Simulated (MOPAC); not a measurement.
# CdSiSb2 at PM7: moving one setting at a time, part 2 of 2

Aim: start from a run with usual settings and see what each changed setting does to the results.

MOPAC 23.2.5. Earlier steps stand in the parts before.

## 9. Change: cluster = 3x3x3

run.mop reads:

```
PM7 1SCF GRADIENTS AUX(PRECISION=6) THREADS=1
crystal as a cluster of 3x3x3 conventional cells

Cd 0.000000 1 0.000000 1 0.000000 1
Sb 0.000000 1 2.173107 1 1.726475 1
Si 2.173107 1 2.173107 1 3.231018 1
Sb 2.173107 1 0.000000 1 4.735561 1
Cd 0.000000 1 0.000000 1 6.462035 1
Sb 0.000000 1 2.173107 1 8.188510 1
Si 2.173107 1 2.173107 1 9.693053 1
Sb 2.173107 1 0.000000 1 11.197596 1
Cd 0.000000 1 0.000000 1 12.924071 1
Sb 0.000000 1 2.173107 1 14.650545 1
Si 2.173107 1 2.173107 1 16.155088 1
Sb 2.173107 1 0.000000 1 17.659631 1
Cd 0.000000 1 4.346214 1 0.000000 1
Sb 0.000000 1 6.519320 1 1.726475 1
Si 2.173107 1 6.519320 1 3.231018 1
Sb 2.173107 1 4.346214 1 4.735561 1
Cd 0.000000 1 4.346214 1 6.462035 1
Sb 0.000000 1 6.519320 1 8.188510 1
Si 2.173107 1 6.519320 1 9.693053 1
Sb 2.173107 1 4.346214 1 11.197596 1
Cd 0.000000 1 4.346214 1 12.924071 1
Sb 0.000000 1 6.519320 1 14.650545 1
Si 2.173107 1 6.519320 1 16.155088 1
Sb 2.173107 1 4.346214 1 17.659631 1
Cd 0.000000 1 8.692427 1 0.000000 1
Sb 0.000000 1 10.865534 1 1.726475 1
Si 2.173107 1 10.865534 1 3.231018 1
Sb 2.173107 1 8.692427 1 4.735561 1
Cd 0.000000 1 8.692427 1 6.462035 1
Sb 0.000000 1 10.865534 1 8.188510 1
Si 2.173107 1 10.865534 1 9.693053 1
Sb 2.173107 1 8.692427 1 11.197596 1
Cd 0.000000 1 8.692427 1 12.924071 1
Sb 0.000000 1 10.865534 1 14.650545 1
Si 2.173107 1 10.865534 1 16.155088 1
Sb 2.173107 1 8.692427 1 17.659631 1
Cd 4.346214 1 0.000000 1 0.000000 1
Sb 4.346214 1 2.173107 1 1.726475 1
Si 6.519320 1 2.173107 1 3.231018 1
Sb 6.519320 1 0.000000 1 4.735561 1
Cd 4.346214 1 0.000000 1 6.462035 1
Sb 4.346214 1 2.173107 1 8.188510 1
Si 6.519320 1 2.173107 1 9.693053 1
Sb 6.519320 1 0.000000 1 11.197596 1
Cd 4.346214 1 0.000000 1 12.924071 1
Sb 4.346214 1 2.173107 1 14.650545 1
Si 6.519320 1 2.173107 1 16.155088 1
Sb 6.519320 1 0.000000 1 17.659631 1
Cd 4.346214 1 4.346214 1 0.000000 1
Sb 4.346214 1 6.519320 1 1.726475 1
Si 6.519320 1 6.519320 1 3.231018 1
Sb 6.519320 1 4.346214 1 4.735561 1
Cd 4.346214 1 4.346214 1 6.462035 1
Sb 4.346214 1 6.519320 1 8.188510 1
Si 6.519320 1 6.519320 1 9.693053 1
Sb 6.519320 1 4.346214 1 11.197596 1
Cd 4.346214 1 4.346214 1 12.924071 1
Sb 4.346214 1 6.519320 1 14.650545 1
Si 6.519320 1 6.519320 1 16.155088 1
Sb 6.519320 1 4.346214 1 17.659631 1
Cd 4.346214 1 8.692427 1 0.000000 1
Sb 4.346214 1 10.865534 1 1.726475 1
Si 6.519320 1 10.865534 1 3.231018 1
Sb 6.519320 1 8.692427 1 4.735561 1
Cd 4.346214 1 8.692427 1 6.462035 1
Sb 4.346214 1 10.865534 1 8.188510 1
Si 6.519320 1 10.865534 1 9.693053 1
Sb 6.519320 1 8.692427 1 11.197596 1
Cd 4.346214 1 8.692427 1 12.924071 1
Sb 4.346214 1 10.865534 1 14.650545 1
Si 6.519320 1 10.865534 1 16.155088 1
Sb 6.519320 1 8.692427 1 17.659631 1
Cd 8.692427 1 0.000000 1 0.000000 1
Sb 8.692427 1 2.173107 1 1.726475 1
Si 10.865534 1 2.173107 1 3.231018 1
Sb 10.865534 1 0.000000 1 4.735561 1
Cd 8.692427 1 0.000000 1 6.462035 1
Sb 8.692427 1 2.173107 1 8.188510 1
Si 10.865534 1 2.173107 1 9.693053 1
Sb 10.865534 1 0.000000 1 11.197596 1
Cd 8.692427 1 0.000000 1 12.924071 1
Sb 8.692427 1 2.173107 1 14.650545 1
Si 10.865534 1 2.173107 1 16.155088 1
Sb 10.865534 1 0.000000 1 17.659631 1
Cd 8.692427 1 4.346214 1 0.000000 1
Sb 8.692427 1 6.519320 1 1.726475 1
Si 10.865534 1 6.519320 1 3.231018 1
Sb 10.865534 1 4.346214 1 4.735561 1
Cd 8.692427 1 4.346214 1 6.462035 1
Sb 8.692427 1 6.519320 1 8.188510 1
Si 10.865534 1 6.519320 1 9.693053 1
Sb 10.865534 1 4.346214 1 11.197596 1
Cd 8.692427 1 4.346214 1 12.924071 1
Sb 8.692427 1 6.519320 1 14.650545 1
Si 10.865534 1 6.519320 1 16.155088 1
Sb 10.865534 1 4.346214 1 17.659631 1
Cd 8.692427 1 8.692427 1 0.000000 1
Sb 8.692427 1 10.865534 1 1.726475 1
Si 10.865534 1 10.865534 1 3.231018 1
Sb 10.865534 1 8.692427 1 4.735561 1
Cd 8.692427 1 8.692427 1 6.462035 1
Sb 8.692427 1 10.865534 1 8.188510 1
Si 10.865534 1 10.865534 1 9.693053 1
Sb 10.865534 1 8.692427 1 11.197596 1
Cd 8.692427 1 8.692427 1 12.924071 1
Sb 8.692427 1 10.865534 1 14.650545 1
Si 10.865534 1 10.865534 1 16.155088 1
Sb 10.865534 1 8.692427 1 17.659631 1
Tv 13.038641 1 0.000000 1 0.000000 1
Tv 0.000000 1 13.038641 1 0.000000 1
Tv 0.000000 1 0.000000 1 19.386106 1
```

Run with:

```bash
$ mopac run.mop
```

Standard output, cut to the lines that bear on the results:

```text
[...]
           Empirical Formula: Cd27 Sb54 Si27  =   108 atoms
[...]
     SCF FIELD WAS ACHIEVED
[...]
                                                       MOPAC v23.2.5 Linux
          FINAL HEAT OF FORMATION =      31699.43739 KCAL/MOL =  132630.44602 KJ/MOL
          Calculated Heat of Formation is very large, re-run using keyword 'CHECK'
          H.o.F. per unit cell    =       1174.05324 KCAL, for 27 unit cells, unit cell = Cd1 Sb2 Si1
          GRADIENT NORM           =      11599.78373          =       1116.18976 PER ATOM
          IONIZATION POTENTIAL    =          6.439372 EV
          HOMO LUMO ENERGIES (EV) =         -6.439 -4.172
          NO. OF FILLED LEVELS    =        216
          MOLECULAR WEIGHT        =      10367.8785         POINT GROUP:  C1
          VOLUME OF UNIT CELL     =       3295.757 CUBIC ANGSTROMS
          DENSITY                 =          5.224 GRAMS/CC
[...]
              NET ATOMIC CHARGES AND DIPOLE CONTRIBUTIONS
  ATOM NO.   TYPE          CHARGE      No. of ELECS.   s-Pop       p-Pop       d-Pop
    1         Cd          -0.152323        2.1523     0.89038     1.26194
    2         Sb           0.122927        4.8771     1.74147     2.77374     0.36187
    3         Si          -0.093527        4.0935     0.82015     3.16805     0.10533
    4         Sb           0.122928        4.8771     1.74147     2.77374     0.36187
    5         Cd          -0.152323        2.1523     0.89038     1.26194
    6         Sb           0.122928        4.8771     1.74147     2.77374     0.36187
    7         Si          -0.093527        4.0935     0.82015     3.16805     0.10533
    8         Sb           0.122928        4.8771     1.74147     2.77374     0.36187
    9         Cd          -0.152323        2.1523     0.89038     1.26194
   10         Sb           0.122928        4.8771     1.74147     2.77374     0.36187
   11         Si          -0.093527        4.0935     0.82015     3.16805     0.10533
   12         Sb           0.122927        4.8771     1.74147     2.77374     0.36187
[...]
 * JOB ENDED NORMALLY *
[...]
```

It took 33 s on 1 thread of Arm Neoverse V2, shared host; peak memory 0.19 GiB.

Against the reference run the gap moves by -0.76 eV and the energy by -362.7 meV/atom. Another cluster folds other k-points onto the zone centre, and changes which images the real-space sums reach. The state is unphysical (a heat of formation of +294 kcal/mol an atom), so these numbers say nothing of the crystal.

## 10. Results

This closing draws on all 2 parts.

| change | ends | gap (eV) | energy (meV/atom) | pressure (GPa) | time |
| --- | --- | --- | --- | --- | --- |
| none | converged | 3.03 | 0 | – | 64 s |
| CUTOFP = 10 | converged | +0.04 | -7.5 | – | 22 s |
| method = MNDOD | refused | – | – | – | 0.04 s |
| CUTOFP = 40 | refused | – | – | – | 0.04 s |
| method = PM6-ORG | refused | – | – | – | 0.04 s |
| CHARGE = 2 | refused | – | – | – | 0.04 s |
| cluster = 1x1x1 | refused | – | – | – | 0.04 s |
| cluster = 3x3x3 | converged | -0.76 | -362.7 | – | 33 s |

The first row holds values, the others changes from it. Keys are the program's: temperature in eV (tblite) or K (CP2K), cutoffs in Ry, CUTOFP in Å. Among the numerical settings, cluster = 3x3x3 moves the energy most (-362.7 meV/atom). 5 of the 7 changes gave no result. The reference state itself is unphysical, so no row gives a property of the crystal; the table shows only how the method answers to its settings.
